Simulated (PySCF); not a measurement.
# Solver options tried on NaCa⁺

The same problem is solved with other solver options, one edit a run.

Method: each script names its method and basis; program: PySCF 2.14.0.

1 further run of the same task is left out (it didn't finish).

### 1 The system as given

NaCa⁺: 2 atoms, charge 1, spin multiplicity 1.

Bond lengths: Na1–Ca2 2.939 Å.

### 2 The base run

Input file input.py:

```python
from pyscf import gto, scf, cc

mol = gto.M(
    atom='Na 0 0 0; Ca 0 0 2.939',
    basis='lanl2dz',
    ecp={'Na': 'lanl2dz', 'Ca': 'lanl2dz'},
    charge=1,
    spin=0,
    verbose=4,
)
mf = scf.RHF(mol)
mf.kernel()
mycc = cc.CCSD(mf)
mycc.kernel()
mycc.ccsd_t()
mf.dip_moment()
print('orbital energies (hartree):', mf.mo_energy[..., max(0, mol.nelec[1]-3):mol.nelec[0]+3].round(4))
```

The run is started by

```sh
OMP_NUM_THREADS=1 python input.py
```

The log of this run is left out.

Base result: E(SCF) = -36.224837 Eh, 8 cycles, E(CCSD) − E(SCF) = -0.02375 Eh, (T) = -0.00007 Eh.

The bond length is a typed value, not an optimised one. The dipole of an ion depends on the origin.

### 3 Damping 0.5

Variant 1 changes damping: none → 0.5.

input.py, as its differences from that of step 2:

```diff
@@ -11,2 +11,4 @@
 mf = scf.RHF(mol)
+mf.damp = 0.5
+mf.diis_start_cycle = 8
 mf.kernel()
```

The run is started by

```sh
OMP_NUM_THREADS=1 python input.py
```

What it wrote, shortened:

```text
[lines on the frontier levels of each cycle are left out]
PySCF version 2.14.0

[INPUT] verbose = 4
[INPUT] num. atoms = 2
[INPUT] num. electrons = 10
[INPUT] charge = 1
[INPUT] spin (= nelec alpha-beta = 2S) = 0
[INPUT] symmetry False subgroup None
[INPUT] Mole.unit = angstrom
[INPUT] Symbol           X                Y                Z      unit          X                Y                Z       unit  Magmom
[INPUT]  1 Na     0.000000000000   0.000000000000   0.000000000000 AA    0.000000000000   0.000000000000   0.000000000000 Bohr   0.0
[INPUT]  2 Ca     0.000000000000   0.000000000000   2.939000000000 AA    0.000000000000   0.000000000000   5.553905080097 Bohr   0.0

nuclear repulsion = 1.80053491296359
number of shells = 9
number of NR pGTOs = 32
number of NR cGTOs = 20
basis = lanl2dz
ecp = {'Na': 'lanl2dz', 'Ca': 'lanl2dz'}

******** <class 'pyscf.scf.hf.RHF'> ********
method = RHF
initial guess = minao
damping factor = 0.5
level_shift factor = 0
DIIS = <class 'pyscf.scf.diis.CDIIS'>
diis_start_cycle = 8
diis_space = 8
diis_damp = 0
SCF conv_tol = 1e-09
SCF conv_tol_grad = None
SCF max_cycles = 50
direct_scf = True
direct_scf_tol = 1e-13
Set gradient conv threshold to 3.16228e-05
Initial guess from minao.
init E= -39.0825708833573
cycle= 1 E= -35.8850084059623  delta_E=  3.2  |g|= 0.711  |ddm|=  2.8
cycle= 2 E= -36.1467701305157  delta_E= -0.262  |g|= 0.284  |ddm|= 1.54
cycle= 3 E= -36.2039674241226  delta_E= -0.0572  |g|= 0.135  |ddm|= 0.886
cycle= 4 E= -36.2177238299383  delta_E= -0.0138  |g|= 0.0705  |ddm|= 0.522
cycle= 5 E= -36.2220142887304  delta_E= -0.00429  |g|= 0.0397  |ddm|= 0.314
cycle= 6 E= -36.223613730099  delta_E= -0.0016  |g|= 0.0238  |ddm|= 0.194
cycle= 7 E= -36.2242784837288  delta_E= -0.000665  |g|= 0.015  |ddm|= 0.123
cycle= 8 E= -36.2247556217391  delta_E= -0.000477  |g|= 0.00532  |ddm|= 0.157
cycle= 9 E= -36.2248237068295  delta_E= -6.81e-05  |g|= 0.00214  |ddm|= 0.0482
cycle= 10 E= -36.2248368525688  delta_E= -1.31e-05  |g|= 0.000102  |ddm|= 0.0261
cycle= 11 E= -36.2248368729035  delta_E= -2.03e-08  |g|= 1.96e-05  |ddm|= 0.00176
cycle= 12 E= -36.2248368736528  delta_E= -7.49e-10  |g|= 1.05e-06  |ddm|= 0.000598
Extra cycle  E= -36.2248368736545  delta_E= -1.75e-12  |g|= 3.4e-07  |ddm|= 1.9e-05
converged SCF energy = -36.2248368736545

******** <class 'pyscf.cc.ccsd.CCSD'> ********
CC2 = 0
CCSD nocc = 5, nmo = 20
max_cycle = 50
direct = 0
conv_tol = 1e-07
conv_tol_normt = 1e-05
diis_space = 6
diis_start_cycle = 0
diis_start_energy_diff = 1e+09
Init t2, MP2 energy = -36.2395591995158  E_corr(MP2) -0.0147223258613003
Init E_corr(CCSD) = -0.0147223258614603
cycle = 1  E_corr(CCSD) = -0.0196715212722275  dE = -0.00494919541  norm(t1,t2) = 0.0579147
cycle = 2  E_corr(CCSD) = -0.0217874186927696  dE = -0.00211589742  norm(t1,t2) = 0.0288605
cycle = 3  E_corr(CCSD) = -0.0237607511026804  dE = -0.00197333241  norm(t1,t2) = 0.0151689
cycle = 4  E_corr(CCSD) = -0.0237294777071474  dE = 3.12733955e-05  norm(t1,t2) = 0.00210603
cycle = 5  E_corr(CCSD) = -0.0237576128576152  dE = -2.81351505e-05  norm(t1,t2) = 0.000638406
cycle = 6  E_corr(CCSD) = -0.0237494202501596  dE = 8.19260746e-06  norm(t1,t2) = 0.000158095
cycle = 7  E_corr(CCSD) = -0.0237496956486272  dE = -2.75398468e-07  norm(t1,t2) = 3.65408e-05
cycle = 8  E_corr(CCSD) = -0.0237503805746157  dE = -6.84925988e-07  norm(t1,t2) = 1.01883e-05
cycle = 9  E_corr(CCSD) = -0.0237503379651261  dE = 4.26094896e-08  norm(t1,t2) = 2.42854e-06
CCSD converged
E(CCSD) = -36.24858721161964  E_corr = -0.02375033796512612
CCSD(T) correction = -7.47910846424495e-05

WARN: System has nonzero charge 1; the dipole moment is origin-dependent.
Location of origin: [0. 0. 0.]

Dipole moment(X, Y, Z, Debye): -0.00000, -0.00000,  8.42571
orbital energies (hartree): [-1.5302 -1.5302 -0.3712 -0.1399 -0.1158 -0.1158]
```

Wall time 0.89 s (1 thread of Arm Neoverse V1, shared host).

Outcome: E(SCF) = -36.224837 Eh (no change), 12 cycles, E(CCSD) − E(SCF) = -0.02375 Eh, (T) = -0.00007 Eh.

The script also starts DIIS later, which adds to the count of cycles.

### 4 Level shift 0.5 hartree

Variant 2 changes level shift: none → 0.5 hartree.

input.py, as its differences from that of step 2:

```diff
@@ -11,2 +11,3 @@
 mf = scf.RHF(mol)
+mf.level_shift = 0.5
 mf.kernel()
```

The run is started by

```sh
OMP_NUM_THREADS=1 python input.py
```

What it wrote:

```text
[... 23 set-up lines left out, the same as in an earlier log ...]
damping factor = 0
level_shift factor = 0.5
[... 1 set-up line left out, the same as in an earlier log ...]
diis_start_cycle = 1
[... 9 set-up lines left out, the same as in an earlier log ...]
init E= -39.0825708833573
  HOMO = 0.194382635447949  LUMO = 0.516583466264316  gap/eV = 8.76753
cycle= 1 E= -35.9748658760713  delta_E= 3.11  |g|= 0.592  |ddm|= 2.26
  HOMO = -0.315553890824848  LUMO = 0.246120592049465  gap/eV = 15.28394
cycle= 2 E= -36.1196956495897  delta_E= -0.145  |g|= 0.23  |ddm|= 0.82
  HOMO = -0.34077524176647  LUMO = 0.297523702920017  gap/eV = 17.36900
cycle= 3 E= -36.1653673187764  delta_E= -0.0457  |g|= 0.14  |ddm|= 0.458
  HOMO = -0.351985927110713  LUMO = 0.334803067709084  gap/eV = 18.68848
cycle= 4 E= -36.1927889800763  delta_E= -0.0274  |g|=  0.1  |ddm|= 0.436
  HOMO = -0.360090126349655  LUMO = 0.35698476544258  gap/eV = 19.51260
cycle= 5 E= -36.2086367950737  delta_E= -0.0158  |g|= 0.0711  |ddm|= 0.385
  HOMO = -0.364690467655463  LUMO = 0.3598884313592  gap/eV = 19.71680
cycle= 6 E= -36.2169194306034  delta_E= -0.00828  |g|= 0.0501  |ddm|= 0.289
  HOMO = -0.367505040429445  LUMO = 0.358585648983497  gap/eV = 19.75793
cycle= 7 E= -36.2211042540659  delta_E= -0.00418  |g|= 0.0343  |ddm|= 0.201
  HOMO = -0.369360752965347  LUMO = 0.359845043394723  gap/eV = 19.84270
cycle= 8 E= -36.2230760135423  delta_E= -0.00197  |g|= 0.0236  |ddm|= 0.134
  HOMO = -0.370086213817093  LUMO = 0.359377971848163  gap/eV = 19.84973
cycle= 9 E= -36.2240230040361  delta_E= -0.000947  |g|= 0.016  |ddm|= 0.09
  HOMO = -0.370613541589753  LUMO = 0.359660569987412  gap/eV = 19.87177
cycle= 10 E= -36.2244614784646  delta_E= -0.000438  |g|= 0.0109  |ddm|= 0.0587
  HOMO = -0.37089600695648  LUMO = 0.359813871874359  gap/eV = 19.88363
cycle= 11 E= -36.2246632424491  delta_E= -0.000202  |g|= 0.00741  |ddm|= 0.038
  HOMO = -0.371044131978417  LUMO = 0.35992331848881  gap/eV = 19.89064
cycle= 12 E= -36.2247562340039  delta_E= -9.3e-05  |g|= 0.00505  |ddm|= 0.0246
  HOMO = -0.371116828359724  LUMO = 0.359982956301064  gap/eV = 19.89424
cycle= 13 E= -36.2247993853166  delta_E= -4.32e-05  |g|= 0.00345  |ddm|= 0.0163
  HOMO = -0.371150176072393  LUMO = 0.360007669731428  gap/eV = 19.89582
cycle= 14 E= -36.224819418742  delta_E= -2e-05  |g|= 0.00236  |ddm|= 0.0109
  HOMO = -0.371171405342705  LUMO = 0.360030328763424  gap/eV = 19.89701
cycle= 15 E= -36.2248287404978  delta_E= -9.32e-06  |g|= 0.00161  |ddm|= 0.00737
  HOMO = -0.371180495473207  LUMO = 0.360040282632529  gap/eV = 19.89753
cycle= 16 E= -36.2248330831855  delta_E= -4.34e-06  |g|= 0.0011  |ddm|= 0.00499
  HOMO = -0.371189206902739  LUMO = 0.360049695992515  gap/eV = 19.89802
cycle= 17 E= -36.2248351020395  delta_E= -2.02e-06  |g|= 0.000754  |ddm|= 0.00338
  HOMO = -0.371190509011034  LUMO = 0.360051246356361  gap/eV = 19.89810
cycle= 18 E= -36.2248360453534  delta_E= -9.43e-07  |g|= 0.000516  |ddm|= 0.0023
  HOMO = -0.371191469299922  LUMO = 0.360051598472782  gap/eV = 19.89814
cycle= 19 E= -36.2248364861955  delta_E= -4.41e-07  |g|= 0.000353  |ddm|= 0.00154
  HOMO = -0.371191835581215  LUMO = 0.360051768149801  gap/eV = 19.89815
cycle= 20 E= -36.2248366924626  delta_E= -2.06e-07  |g|= 0.000241  |ddm|= 0.00104
  HOMO = -0.371192238679832  LUMO = 0.360052003927666  gap/eV = 19.89817
cycle= 21 E= -36.2248367889304  delta_E= -9.65e-08  |g|= 0.000165  |ddm|= 0.000702
  HOMO = -0.371192361645416  LUMO = 0.36005214434156  gap/eV = 19.89818
cycle= 22 E= -36.2248368340367  delta_E= -4.51e-08  |g|= 0.000113  |ddm|= 0.000477
  HOMO = -0.371192488275316  LUMO = 0.360052301382891  gap/eV = 19.89818
cycle= 23 E= -36.2248368551293  delta_E= -2.11e-08  |g|= 7.73e-05  |ddm|= 0.000325
  HOMO = -0.371192521358094  LUMO = 0.360052342630526  gap/eV = 19.89819
cycle= 24 E= -36.2248368649935  delta_E= -9.86e-09  |g|= 5.29e-05  |ddm|= 0.000221
  HOMO = -0.371192552404094  LUMO = 0.360052378490823  gap/eV = 19.89819
cycle= 25 E= -36.2248368696062  delta_E= -4.61e-09  |g|= 3.62e-05  |ddm|= 0.00015
  HOMO = -0.371192564146541  LUMO = 0.360052383315448  gap/eV = 19.89819
cycle= 26 E= -36.2248368717622  delta_E= -2.16e-09  |g|= 2.47e-05  |ddm|= 0.000102
  HOMO = -0.371192573976259  LUMO = 0.360052393307777  gap/eV = 19.89819
cycle= 27 E= -36.2248368727701  delta_E= -1.01e-09  |g|= 1.69e-05  |ddm|= 6.99e-05
  HOMO = -0.37119257463355  LUMO = 0.360052396430013  gap/eV = 19.89819
cycle= 28 E= -36.2248368732412  delta_E= -4.71e-10  |g|= 1.16e-05  |ddm|= 4.77e-05
  HOMO = -0.371191969994696  LUMO = -0.139947787447043  gap/eV = 6.29247
Extra cycle  E= -36.2248368736078  delta_E= -3.67e-10  |g|= 3.95e-06  |ddm|= 7.39e-05
converged SCF energy = -36.2248368736078

******** <class 'pyscf.cc.ccsd.CCSD'> ********
CC2 = 0
CCSD nocc = 5, nmo = 20
max_cycle = 50
direct = 0
conv_tol = 1e-07
conv_tol_normt = 1e-05
diis_space = 6
diis_start_cycle = 0
diis_start_energy_diff = 1e+09
Init t2, MP2 energy = -36.2395591443121  E_corr(MP2) -0.0147222707042941
Init E_corr(CCSD) = -0.0147222707324241
cycle = 1  E_corr(CCSD) = -0.0196714613222011  dE = -0.00494919059  norm(t1,t2) = 0.0579156
cycle = 2  E_corr(CCSD) = -0.0217873748630617  dE = -0.00211591354  norm(t1,t2) = 0.0288612
cycle = 3  E_corr(CCSD) = -0.0237607568890213  dE = -0.00197338203  norm(t1,t2) = 0.0151693
cycle = 4  E_corr(CCSD) = -0.0237294782380567  dE = 3.1278651e-05  norm(t1,t2) = 0.00210599
cycle = 5  E_corr(CCSD) = -0.0237576129408819  dE = -2.81347028e-05  norm(t1,t2) = 0.000638402
cycle = 6  E_corr(CCSD) = -0.0237494206931462  dE = 8.19224774e-06  norm(t1,t2) = 0.000158096
cycle = 7  E_corr(CCSD) = -0.0237496957210915  dE = -2.75027945e-07  norm(t1,t2) = 3.65405e-05
cycle = 8  E_corr(CCSD) = -0.0237503806394757  dE = -6.84918384e-07  norm(t1,t2) = 1.01884e-05
cycle = 9  E_corr(CCSD) = -0.0237503380280793  dE = 4.26113964e-08  norm(t1,t2) = 2.42859e-06
CCSD converged
E(CCSD) = -36.24858721163587  E_corr = -0.02375033802807928
CCSD(T) correction = -7.4791254852806e-05

WARN: System has nonzero charge 1; the dipole moment is origin-dependent.
Location of origin: [0. 0. 0.]

Dipole moment(X, Y, Z, Debye): -0.00000, -0.00000,  8.42600
orbital energies (hartree): [-1.5302 -1.5302 -0.3712 -0.1399 -0.1158 -0.1158]
```

Wall time 0.92 s (1 thread of Arm Neoverse V1, shared host).

Outcome: E(SCF) = -36.224837 Eh (no change), 28 cycles, E(CCSD) − E(SCF) = -0.02375 Eh, (T) = -0.00007 Eh.

### 5 Point-group symmetry on

Variant 3 changes point-group symmetry: off → on.

input.py, as its differences from that of step 2:

```diff
@@ -8,2 +8,3 @@
     spin=0,
+    symmetry=True,
     verbose=4,
```

The run is started by

```sh
OMP_NUM_THREADS=1 python input.py
```

What it wrote:

```text
[... 7 set-up lines left out, the same as in an earlier log ...]
[INPUT] symmetry True subgroup None
[... 6 set-up lines left out, the same as in an earlier log ...]
point group symmetry = Coov
symmetry origin: [0.         0.         3.58316457]
symmetry axis x: [1. 0. 0.]
symmetry axis y: [0. 1. 0.]
symmetry axis z: [0. 0. 1.]
num. orbitals of irrep A1 = 10
num. orbitals of irrep E1x = 5
num. orbitals of irrep E1y = 5
[... 6 set-up lines left out, the same as in an earlier log ...]
******** <class 'pyscf.scf.hf_symm.SymAdaptedRHF'> ********
method = SymAdaptedRHF
[... 12 set-up lines left out, the same as in an earlier log ...]
Freeze 0 electrons in irreps []
    10 free electrons in irreps A1 E1x E1y
[... 2 set-up lines left out, the same as in an earlier log ...]
init E= -39.0825708833573
HOMO (A1) = -0.0595319257923073  LUMO (A1) = 0.0331070674422969  gap/eV = 2.52084
cycle= 1 E= -35.8850084059623  delta_E=  3.2  |g|= 0.711  |ddm|=  2.8
HOMO (A1) = -0.37516000758374  LUMO (A1) = -0.244015748182567  gap/eV = 3.56862
cycle= 2 E= -36.2190739966323  delta_E= -0.334  |g|= 0.0787  |ddm|= 2.85
HOMO (A1) = -0.376649920180683  LUMO (A1) = -0.146518092869962  gap/eV = 6.26221
cycle= 3 E= -36.2241687642551  delta_E= -0.00509  |g|= 0.0165  |ddm|= 0.268
HOMO (A1) = -0.372534363069414  LUMO (A1) = -0.141360531358131  gap/eV = 6.29056
cycle= 4 E= -36.2247816518031  delta_E= -0.000613  |g|= 0.00449  |ddm|= 0.0803
HOMO (A1) = -0.371144900348866  LUMO (A1) = -0.139995459305137  gap/eV = 6.28990
cycle= 5 E= -36.2248365442516  delta_E= -5.49e-05  |g|= 0.000372  |ddm|= 0.0289
HOMO (A1) = -0.371188009370674  LUMO (A1) = -0.139947930025432  gap/eV = 6.29236
cycle= 6 E= -36.224836870876  delta_E= -3.27e-07  |g|= 3.98e-05  |ddm|= 0.00284
HOMO (A1) = -0.371192421276792  LUMO (A1) = -0.139947191298318  gap/eV = 6.29250
cycle= 7 E= -36.224836873639  delta_E= -2.76e-09  |g|= 2.69e-06  |ddm|= 0.000294
HOMO (A1) = -0.371192466935774  LUMO (A1) = -0.139947425681466  gap/eV = 6.29250
cycle= 8 E= -36.2248368736542  delta_E= -1.52e-11  |g|= 5.05e-07  |ddm|= 4.09e-05
HOMO (A1) = -0.37119253793588  LUMO (A1) = -0.139947548730285  gap/eV = 6.29250
Extra cycle  E= -36.2248368736547  delta_E= -4.97e-13  |g|= 1.64e-07  |ddm|= 7.45e-06
converged SCF energy = -36.2248368736547

******** <class 'pyscf.cc.ccsd.CCSD'> ********
CC2 = 0
CCSD nocc = 5, nmo = 20
max_cycle = 50
direct = 0
conv_tol = 1e-07
conv_tol_normt = 1e-05
diis_space = 6
diis_start_cycle = 0
diis_start_energy_diff = 1e+09
Init t2, MP2 energy = -36.2395591989721  E_corr(MP2) -0.0147223253173154
Init E_corr(CCSD) = -0.0147223253173558
cycle = 1  E_corr(CCSD) = -0.0196715222483218  dE = -0.00494919693  norm(t1,t2) = 0.0579148
cycle = 2  E_corr(CCSD) = -0.0217874198402765  dE = -0.00211589759  norm(t1,t2) = 0.0288605
cycle = 3  E_corr(CCSD) = -0.0237607491965111  dE = -0.00197332936  norm(t1,t2) = 0.0151689
cycle = 4  E_corr(CCSD) = -0.0237294787258806  dE = 3.12704706e-05  norm(t1,t2) = 0.00210604
cycle = 5  E_corr(CCSD) = -0.0237576124846542  dE = -2.81337588e-05  norm(t1,t2) = 0.000638414
cycle = 6  E_corr(CCSD) = -0.0237494201882577  dE = 8.1922964e-06  norm(t1,t2) = 0.000158096
cycle = 7  E_corr(CCSD) = -0.02374969567381  dE = -2.75485552e-07  norm(t1,t2) = 3.65414e-05
cycle = 8  E_corr(CCSD) = -0.0237503805993478  dE = -6.84925538e-07  norm(t1,t2) = 1.01883e-05
cycle = 9  E_corr(CCSD) = -0.0237503379907238  dE = 4.2608624e-08  norm(t1,t2) = 2.42855e-06
CCSD converged
E(CCSD) = -36.24858721164547  E_corr = -0.02375033799072378
CCSD(T) correction = -7.47910427254815e-05

WARN: System has nonzero charge 1; the dipole moment is origin-dependent.
Location of origin: [0. 0. 0.]

Dipole moment(X, Y, Z, Debye):  0.00000,  0.00000,  8.42570
orbital energies (hartree): [-1.5302 -1.5302 -0.3712 -0.1399 -0.1158 -0.1158]
```

Wall time 0.87 s (1 thread of Arm Neoverse V1, shared host).

Outcome: E(SCF) = -36.224837 Eh (no change), 8 cycles, E(CCSD) − E(SCF) = -0.02375 Eh, (T) = -0.00007 Eh.

### 6 Convergence threshold 1e-07 hartree

Variant 4 changes convergence threshold: default → 1e-07 hartree.

input.py, as its differences from that of step 2:

```diff
@@ -11,2 +11,3 @@
 mf = scf.RHF(mol)
+mf.conv_tol = 1e-07
 mf.kernel()
```

The run is started by

```sh
OMP_NUM_THREADS=1 python input.py
```

What it wrote, shortened:

```text
[lines on the frontier levels of each cycle are left out]
[... 29 set-up lines left out, the same as in an earlier log ...]
SCF conv_tol = 1e-07
[... 4 set-up lines left out, the same as in an earlier log ...]
Set gradient conv threshold to 0.000316228
[... 1 set-up line left out, the same as in an earlier log ...]
init E= -39.0825708833573
cycle= 1 E= -35.8850084059623  delta_E=  3.2  |g|= 0.711  |ddm|=  2.8
cycle= 2 E= -36.2190739966323  delta_E= -0.334  |g|= 0.0787  |ddm|= 2.85
cycle= 3 E= -36.224168764255  delta_E= -0.00509  |g|= 0.0165  |ddm|= 0.268
cycle= 4 E= -36.2247816518031  delta_E= -0.000613  |g|= 0.00449  |ddm|= 0.0803
cycle= 5 E= -36.2248365442515  delta_E= -5.49e-05  |g|= 0.000372  |ddm|= 0.0289
cycle= 6 E= -36.224836870876  delta_E= -3.27e-07  |g|= 3.98e-05  |ddm|= 0.00284
cycle= 7 E= -36.224836873639  delta_E= -2.76e-09  |g|= 2.69e-06  |ddm|= 0.000294
Extra cycle  E= -36.2248368736529  delta_E= -1.39e-11  |g|= 8.79e-07  |ddm|= 3.49e-05
converged SCF energy = -36.2248368736529

******** <class 'pyscf.cc.ccsd.CCSD'> ********
CC2 = 0
CCSD nocc = 5, nmo = 20
max_cycle = 50
direct = 0
conv_tol = 1e-07
conv_tol_normt = 1e-05
diis_space = 6
diis_start_cycle = 0
diis_start_energy_diff = 1e+09
Init t2, MP2 energy = -36.2395591964862  E_corr(MP2) -0.0147223228332479
Init E_corr(CCSD) = -0.0147223228344183
cycle = 1  E_corr(CCSD) = -0.0196715166033609  dE = -0.00494919377  norm(t1,t2) = 0.0579148
cycle = 2  E_corr(CCSD) = -0.0217874146452979  dE = -0.00211589804  norm(t1,t2) = 0.0288606
cycle = 3  E_corr(CCSD) = -0.023760751223136  dE = -0.00197333658  norm(t1,t2) = 0.0151689
cycle = 4  E_corr(CCSD) = -0.0237294777728006  dE = 3.12734503e-05  norm(t1,t2) = 0.00210603
cycle = 5  E_corr(CCSD) = -0.0237576130118246  dE = -2.8135239e-05  norm(t1,t2) = 0.000638408
cycle = 6  E_corr(CCSD) = -0.0237494202832411  dE = 8.19272858e-06  norm(t1,t2) = 0.000158095
cycle = 7  E_corr(CCSD) = -0.0237496956677071  dE = -2.75384466e-07  norm(t1,t2) = 3.6541e-05
cycle = 8  E_corr(CCSD) = -0.0237503805977637  dE = -6.84930057e-07  norm(t1,t2) = 1.01883e-05
cycle = 9  E_corr(CCSD) = -0.023750337988262  dE = 4.26095017e-08  norm(t1,t2) = 2.42856e-06
CCSD converged
E(CCSD) = -36.2485872116412  E_corr = -0.02375033798826195
CCSD(T) correction = -7.47910854158892e-05

WARN: System has nonzero charge 1; the dipole moment is origin-dependent.
Location of origin: [0. 0. 0.]

Dipole moment(X, Y, Z, Debye): -0.00000, -0.00000,  8.42574
orbital energies (hartree): [-1.5302 -1.5302 -0.3712 -0.1399 -0.1158 -0.1158]
```

Run time: 0.83 s. Hardware: 1 thread of Arm Neoverse V1, shared host.

This run: E(SCF) = -36.224837 Eh (no change), 7 cycles, E(CCSD) − E(SCF) = -0.02375 Eh, (T) = -0.00007 Eh.

### 7 Comparison

| run | E(SCF) (hartree) | from base (eV) | cycles | gap (eV) | after the SCF |
| --- | --- | --- | --- | --- | --- |
| base | -36.224837 | 0 | 8 | 6.29 | CCSD(T) correlation -0.648 eV |
| damping 0.5 | -36.224837 | 0.0000 | 12 | 6.29 | CCSD(T) correlation -0.648 eV |
| level shift 0.5 hartree | -36.224837 | 0.0000 | 28 | 6.29 | CCSD(T) correlation -0.648 eV |
| point-group symmetry on | -36.224837 | 0.0000 | 8 | 6.29 | CCSD(T) correlation -0.648 eV |
| convergence threshold 1e-07 hartree | -36.224837 | 0.0000 | 7 | 6.29 | CCSD(T) correlation -0.648 eV |

Wall time on 1 thread of Arm Neoverse V1, shared host, start-up included: base 0.98 s; damping 0.5 0.89 s; level shift 0.5 hartree 0.92 s; point-group symmetry on 0.87 s; convergence threshold 1e-07 hartree 0.83 s.

Distance from each run's final energy (log10 hartree) by cycle:

| run | cycle 1 | cycle 2 | cycle 3 | cycle 5 | cycle 8 | cycle 12 |
| --- | --- | --- | --- | --- | --- | --- |
| base | -0.5 | -2.2 | -3.2 | -6.5 | < -11 | done |
| damping 0.5 | -0.5 | -1.1 | -1.7 | -2.5 | -4.1 | < -11 |
| level shift 0.5 hartree | -0.6 | -1.0 | -1.2 | -1.8 | -2.8 | -4.1 |
| point-group symmetry on | -0.5 | -2.2 | -3.2 | -6.5 | < -11 | done |
| convergence threshold 1e-07 hartree | -0.5 | -2.2 | -3.2 | -6.5 | done | done |

With damping 0.5 or level shift 0.5 hartree or point-group symmetry on or convergence threshold 1e-07 hartree the SCF ends at the base energy. The base needs 8 cycles and the run with level shift 0.5 hartree needs 28.
